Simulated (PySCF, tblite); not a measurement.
**C₃H₉AlClN: geometry, infrared bands and NMR shifts**

What infrared bands and NMR shifts should C₃H₉AlClN (`C[CH2][Al]([Cl])[NH]C`) show?

Computed with tblite 0.8.0 and PySCF 2.14.0, with density-fitted response routines of our own, on a single molecule in the gas phase. Atoms are numbered from 0 throughout.

### Step 1. Starting geometry

15 atoms, charge 0, multiplicity 1; geometry from: force field or distance geometry start.

Bonds of the start (Å): C0–C1 1.52, C1–Al2 2.02, Al2–Cl3 2.23, Al2–N4 1.91, N4–C5 1.43, C0–H6 1.10, C0–H7 1.11, C0–H8 1.12, C1–H9 1.10, C1–H10 1.12, N4–H11 1.04, C5–H12 1.13, C5–H13 1.12, C5–H14 1.11.

### Step 2. Geometry optimisation with GFN2-xTB

What the job is given:

```
{"job": {"kind": "relax", "xc": "GFN2-xTB", "basis": "xTB"}, "charge": 0, "multiplicity": 1}
C     -2.469500     0.025200    -0.166900
C     -1.170800     0.785200    -0.365600
Al     0.203200    -0.483800    -1.119600
Cl    -0.698400    -2.194600    -2.227200
N      1.826900    -0.901600    -0.198400
C      2.622700     0.249800     0.095500
H     -2.374100    -0.760500     0.599100
H     -2.761100    -0.380900    -1.159700
H     -3.290700     0.740700     0.098900
H     -1.368500     1.636200    -1.038300
H     -0.820400     1.120700     0.638600
H      1.594000    -1.442600     0.661000
H      3.392500    -0.067800     0.857400
H      3.232800     0.596600    -0.781900
H      2.076800     1.085400     0.579500
```

Command:

```sh
$ OMP_NUM_THREADS=1 python probes_run.py task.json out
```

The driver reads the jobs from task.json and runs them one after another.

Log:

```text
step      E/eV     max force
  0    -532.85125    2.645
  1    -533.16092    2.064
  2    -533.39937    1.232
  3    -533.46590    0.873
  4    -533.50750    0.753
  5    -533.52917    0.493
  6    -533.54807    0.441
  7    -533.56057    0.283
  8    -533.56961    0.264
  9    -533.57768    0.294
 10    -533.58514    0.273
 11    -533.59341    0.253
 12    -533.60320    0.252
 13    -533.61379    0.338
 14    -533.62345    0.351
 15    -533.63124    0.216
 16    -533.63835    0.210
 17    -533.64541    0.180
 18    -533.65174    0.197
 19    -533.65669    0.218
 20    -533.65249    0.795
 21    -533.66457    0.221
 22    -533.66839    0.179
 23    -533.67622    0.287
 24    -533.67978    0.143
 25    -533.68279    0.123
 26    -533.68456    0.169
 27    -533.68637    0.126
 28    -533.69035    0.150
 29    -533.69930    0.234
 30    -533.70978    0.291
 31    -533.72115    0.253
 32    -533.73081    0.427
 33    -533.73749    0.421
 34    -533.74580    0.270
 35    -533.75783    0.243
 36    -533.76671    0.212
 37    -533.77426    0.230
 38    -533.78403    0.321
 39    -533.79824    0.404
 40    -533.81407    0.391
 41    -533.83028    0.388
 42    -533.84282    0.299
 43    -533.85322    0.312
 44    -533.86169    0.225
 45    -533.87098    0.306
 46    -533.87935    0.241
 47    -533.88992    0.196
 48    -533.89529    0.194
 49    -533.89812    0.112
 50    -533.90094    0.192
 51    -533.90390    0.174
 52    -533.90682    0.104
 53    -533.90854    0.092
 54    -533.90991    0.095
 55    -533.91141    0.098
 56    -533.91265    0.070
 57    -533.91353    0.054
 58    -533.91404    0.052
 59    -533.91438    0.053
 60    -533.91466    0.049
 61    -533.91492    0.050
 62    -533.91517    0.040
 63    -533.91542    0.037
 64    -533.91563    0.036
 65    -533.91582    0.036
 66    -533.91600    0.033
 67    -533.91616    0.027
 68    -533.91626    0.017
 69    -533.91631    0.018
 70    -533.91637    0.020
 71    -533.91645    0.025
 72    -533.91655    0.028
 73    -533.91666    0.025
 74    -533.91675    0.029
 75    -533.91687    0.034
 76    -533.91706    0.041
 77    -533.91735    0.049
 78    -533.91770    0.056
 79    -533.91801    0.052
 80    -533.91829    0.044
 81    -533.91864    0.049
 82    -533.91907    0.048
 83    -533.91946    0.040
 84    -533.91971    0.035
 85    -533.91988    0.039
 86    -533.92007    0.044
 87    -533.92027    0.039
 88    -533.92041    0.037
 89    -533.92048    0.035
 90    -533.92057    0.031
 91    -533.92070    0.036
 92    -533.92089    0.035
 93    -533.92104    0.028
 94    -533.92113    0.018
 95    -533.92117    0.015
 96    -533.92122    0.016
 97    -533.92126    0.012
 98    -533.92129    0.010
 99    -533.92131    0.010
100    -533.92133    0.011
101    -533.92135    0.011
102    -533.92139    0.014
103    -533.92145    0.019
104    -533.92150    0.021
105    -533.92156    0.019
106    -533.92162    0.022
107    -533.92169    0.021
108    -533.92179    0.028
109    -533.92190    0.029
110    -533.92204    0.031
111    -533.92220    0.036
112    -533.92241    0.037
113    -533.92270    0.038
114    -533.92305    0.044
115    -533.92338    0.045
116    -533.92369    0.034
117    -533.92384    0.045
118    -533.92395    0.035
119    -533.92403    0.021
120    -533.92407    0.016
121    -533.92411    0.016
122    -533.92416    0.017
123    -533.92422    0.022
124    -533.92430    0.026
125    -533.92443    0.027
126    -533.92468    0.035
127    -533.92511    0.057
128    -533.92559    0.067
129    -533.92523    0.107
130    -533.92608    0.042
131    -533.92623    0.018
132    -533.92627    0.012
133    -533.92631    0.009
```

Relaxation path: (not every step is listed)

| step | energy from step 0 (eV) | largest force (eV/Å) |
| --- | --- | --- |
| 0 | 0.0000 | 2.6454 |
| 1 | -0.3097 | 2.0636 |
| 2 | -0.5481 | 1.2318 |
| 3 | -0.6146 | 0.8732 |
| 4 | -0.6562 | 0.7529 |
| 5 | -0.6779 | 0.4932 |
| 6 | -0.6968 | 0.4415 |
| 7 | -0.7093 | 0.2833 |
| 8 | -0.7184 | 0.2637 |
| 20 | -0.8012 | 0.7954 |
| 32 | -0.8796 | 0.4273 |
| 44 | -1.0104 | 0.2254 |
| 56 | -1.0614 | 0.0698 |
| 68 | -1.0650 | 0.0174 |
| 80 | -1.0670 | 0.0445 |
| 92 | -1.0696 | 0.0347 |
| 104 | -1.0702 | 0.0214 |
| 116 | -1.0724 | 0.0342 |
| 128 | -1.0743 | 0.0666 |
| 129 | -1.0740 | 0.1070 |
| 130 | -1.0748 | 0.0416 |
| 131 | -1.0750 | 0.0182 |
| 132 | -1.0750 | 0.0115 |
| 133 | -1.0751 | 0.0092 |

Distances of close pairs at the start and the end, largest changes first:

| bond | before (Å) | after (Å) | change (Å) |
| --- | --- | --- | --- |
| Al2–Cl3 | 2.229 | 2.031 | -0.197 |
| Al2–N4 | 1.913 | 1.788 | -0.125 |
| C5–H12 | 1.129 | 1.095 | -0.034 |
| C0–H8 | 1.121 | 1.091 | -0.030 |
| C5–H13 | 1.124 | 1.095 | -0.029 |
| N4–C5 | 1.430 | 1.457 | +0.027 |
| N4–H11 | 1.042 | 1.016 | -0.025 |
| C0–H7 | 1.112 | 1.090 | -0.022 |

The end geometry stands in the next job.

### Step 3. Vibrational analysis with GFN2-xTB

What the job is given:

```
{"job": {"kind": "ir", "xc": "GFN2-xTB", "basis": "xTB"}, "charge": 0, "multiplicity": 1}
C     -2.643139     0.235212    -0.300364
C     -1.152912     0.554180    -0.116883
Al     0.078139    -0.936950    -0.666822
Cl    -0.590125    -2.656033    -1.517394
N      1.840416    -0.761578    -0.417723
C      2.589411     0.361793     0.130336
H     -2.941236    -0.597737     0.334874
H     -2.856638    -0.042514    -1.332085
H     -3.261397     1.096559    -0.044582
H     -0.906998     1.458383    -0.688377
H     -0.966742     0.823583     0.930118
H      2.474089    -1.517003    -0.664348
H      3.123771     0.082288     1.043896
H      3.318047     0.746782    -0.590008
H      1.890902     1.161024     0.371794
```

Log:

```text
mode    cm-1     km/mol
  1      40.1      0.01
  2      74.1      0.08
  3      92.4      1.75
  4      99.4      0.44
  5     144.3      0.08
  6     181.9      1.29
  7     202.1     13.44
  8     236.0      6.82
  9     262.2     30.92
 10     443.9      5.33
 11     502.0     77.88
 12     574.0     34.98
 13     640.4    171.58
 14     714.9     99.81
 15     913.2      0.16
 16     977.9     16.42
 17    1016.5     41.82
 18    1042.3     10.85
 19    1107.3      0.88
 20    1118.3     83.11
 21    1215.0      2.33
 22    1220.8     11.88
 23    1317.0     50.80
 24    1409.9      0.47
 25    1414.2      3.09
 26    1464.9      0.19
 27    1489.9      2.80
 28    1498.5      3.86
 29    1500.3      2.95
 30    1500.3      2.50
 31    2883.6     22.87
 32    2908.8     37.81
 33    2916.1     58.47
 34    2939.9     90.49
 35    2989.9     69.51
 36    3006.3     29.68
 37    3013.7     23.04
 38    3016.1     27.36
 39    3334.3      8.54
```

The strongest bands and the atoms that carry them (share of the mass-weighted mode):

| cm⁻¹ | km/mol | atoms |
| --- | --- | --- |
| 502 | 77.9 | H11 79 %, N4 14 % |
| 640 | 171.6 | Al2 59 %, C1 19 %, Cl3 14 % |
| 715 | 99.8 | Al2 48 %, N4 27 %, C5 11 % |
| 1118 | 83.1 | N4 46 %, C5 39 % |
| 1317 | 50.8 | H11 48 %, N4 21 %, C5 12 %, H14 11 % |
| 2916 | 58.5 | H12 49 %, H13 42 % |
| 2940 | 90.5 | H13 51 %, H12 44 % |
| 2990 | 69.5 | H8 88 % |

### Step 4. Chemical shifts: PBE0/pcSseg-1

Settings changed since step 3:

```diff
@@ -1,2 +1,2 @@
-{"job": {"kind": "ir", "xc": "GFN2-xTB", "basis": "xTB"}, "charge": 0, "multiplicity": 1}
+{"job": {"kind": "nmr", "xc": "PBE0", "basis": "pcSseg-1"}, "charge": 0, "multiplicity": 1}
 C     -2.643139     0.235212    -0.300364
```

With the program's defaults for keys left out, this is: GIAO PBE0/pcSseg-1 NMR shielding, non-relativistic, gas phase.

Log:

```text
coarse grid: 13152 points
cycle   1  E = -876.5884150675  dE =  2.897e-01  |g| = 5.480e-01  |ddm| = 3.333e+00
cycle   2  E = -876.5354297545  dE =  5.299e-02  |g| = 7.393e-01  |ddm| = 1.005e+00
cycle   3  E = -876.6625487190  dE = -1.271e-01  |g| = 1.018e-01  |ddm| = 5.809e-01
cycle   4  E = -876.6647616630  dE = -2.213e-03  |g| = 3.174e-02  |ddm| = 1.013e-01
cycle   5  E = -876.6649670268  dE = -2.054e-04  |g| = 7.788e-03  |ddm| = 2.641e-02
cycle   6  E = -876.6649808873  dE = -1.386e-05  |g| = 2.328e-03  |ddm| = 9.166e-03
cycle   7  E = -876.6649820220  dE = -1.135e-06  |g| = 4.732e-04  |ddm| = 2.316e-03
final grid: 116600 points
cycle   8  E = -876.6953966269  dE = -2.837e-05  |g| = 8.427e-03  |ddm| = 1.955e-02
cycle   9  E = -876.6953874902  dE =  9.137e-06  |g| = 1.033e-02  |ddm| = 1.336e-02
cycle  10  E = -876.6954128648  dE = -2.537e-05  |g| = 1.235e-03  |ddm| = 7.718e-03
cycle  11  E = -876.6954131451  dE = -2.804e-07  |g| = 3.313e-04  |ddm| = 9.955e-04
cycle  12  E = -876.6954131683  dE = -2.311e-08  |g| = 5.975e-05  |ddm| = 2.575e-04
cycle  13  E = -876.6954131690  dE = -7.622e-10  |g| = 2.158e-05  |ddm| = 7.378e-05
converged SCF energy = -876.6954131690

GIAO shielding tensors (ppm)
atom      isotropic    diamagn.    paramagn.     s11        s22        s33       span
  0 C      175.459     243.697     -68.239    170.128    170.311    185.937     15.809
  1 C      185.109     252.494     -67.385    175.228    182.930    197.170     21.942
  2 Al     378.263     798.910    -420.648    349.947    362.040    422.801     72.855
  3 Cl     980.443    1150.409    -169.967    865.863   1005.673   1069.792    203.929
  4 N      209.504     321.690    -112.185    163.260    216.035    249.217     85.958
  5 C      152.906     243.178     -90.272    127.245    147.529    183.943     56.698
  6 H       30.596      28.877       1.719     26.191     29.021     36.575     10.384
  7 H       30.513      28.547       1.966     25.719     29.646     36.175     10.456
  8 H       30.258      27.540       2.718     24.859     27.828     38.088     13.228
  9 H       31.041      32.488      -1.448     25.906     30.102     37.115     11.210
 10 H       31.027      33.105      -2.079     25.856     30.146     37.079     11.223
 11 H       30.291      31.191      -0.899     21.822     30.066     38.985     17.163
 12 H       28.788      28.268       0.520     23.659     26.531     36.174     12.515
 13 H       28.794      27.748       1.046     23.646     26.581     36.155     12.509
 14 H       29.034      31.000      -1.966     24.112     29.576     33.413      9.301
```

Wall time 18 s (1 thread of Arm Neoverse V1, shared host); peak memory 0.73 GiB.

The references, computed at this level on geometries of the same kind, shield at (ppm): 1H TMS 31.72, 13C TMS 186.9, 15N NH3 267.7, 27Al AlH4- 490.0, 35Cl HCl 950. Their shielding less the atom's gives the shift. The references are single molecules in the gas phase, so shifts against H2O, NH3 or PH3 are not on the usual liquid scales. Shifts against hydride references such as AlH4− lie on their own scale. Atoms listed in one row are averaged.

| atoms | environment | σ (ppm) | δ (ppm) |
| --- | --- | --- | --- |
| C5 | methyl carbon bonded to N | 152.9 | 34.0 |
| C0 | methyl carbon | 175.5 | 11.5 |
| C1 | sp3 CH2 bonded to Al | 185.1 | 1.8 |
| H12, H13, H14 | hydrogen on a methyl carbon bonded to N | 28.87 | 2.84 |
| H11 | hydrogen on a nitrogen bonded to C, Al | 30.29 | 1.43 |
| H6, H7, H8 | hydrogen on a methyl carbon | 30.46 | 1.26 |
| H9, H10 | hydrogen on an sp3 CH2 bonded to Al | 31.03 | 0.68 |
| Al2 | aluminium bonded to C, Cl, N | 378.3 | 111.7 |
| Cl3 | chlorine bonded to Al | 980 | -31 |
| N4 | nitrogen bonded to C, Al, H | 209.5 | 58.2 |

The run also stored atomic charges by several schemes (e):

| atoms | Mulliken | IAO | Hirshfeld | ESP fit |
| --- | --- | --- | --- | --- |
| C0 | -0.27 | -0.40 | -0.12 | -0.46 |
| C1 | -0.66 | -0.61 | -0.21 | 0.14 |
| Al2 | 1.00 | 0.98 | 0.52 | 0.64 |
| Cl3 | -0.37 | -0.35 | -0.20 | -0.30 |
| N4 | -0.76 | -0.69 | -0.31 | -0.74 |
| C5 | -0.08 | -0.29 | -0.07 | 0.10 |

Mayer bond orders: C0–C1 1.03, C1–Al2 0.87, Al2–Cl3 0.99, Al2–N4 1.04, N4–C5 0.96.

### Step 5. Results

```
                                 quantity                       value
strongest single infrared mode (GFN2-xTB)        640 cm⁻¹, 172 km/mol
             zero-point energy (GFN2-xTB)               73.5 kcal/mol
   13C shifts against TMS (PBE0/pcSseg-1)         34.0, 11.5, 1.8 ppm
    1H shifts against TMS (PBE0/pcSseg-1)  2.84, 1.43, 1.26, 0.68 ppm
27Al shifts against AlH4- (PBE0/pcSseg-1)                   111.7 ppm
  35Cl shifts against HCl (PBE0/pcSseg-1)                     -31 ppm
   15N shifts against NH3 (PBE0/pcSseg-1)                    58.2 ppm
```

The optimisation took 133 steps and gained 1.075 eV; among the bonded pairs, Al2–Cl3 changed most, from 2.229 to 2.031 Å. No mode is imaginary among the 39: a minimum at this level. The strongest single mode, at 640 cm⁻¹, moves mainly Al2. GFN2-xTB is a fitted tight-binding method: band positions and strengths are rough. Its intensities can rank the bands wrongly. C5 (methyl carbon bonded to N) lies farthest downfield among carbon, at 34.0 ppm; deshielded by the electronegative neighbour. The most deshielded hydrogen is H12, H13, H14 (mean) (hydrogen on a methyl carbon bonded to N), at 2.84 ppm: its carbon carries N, an electronegative neighbour. At PBE0/pcSseg-1: Shielding is most anisotropic at Cl3 (span 204 ppm, paramagnetic term -170 ppm).
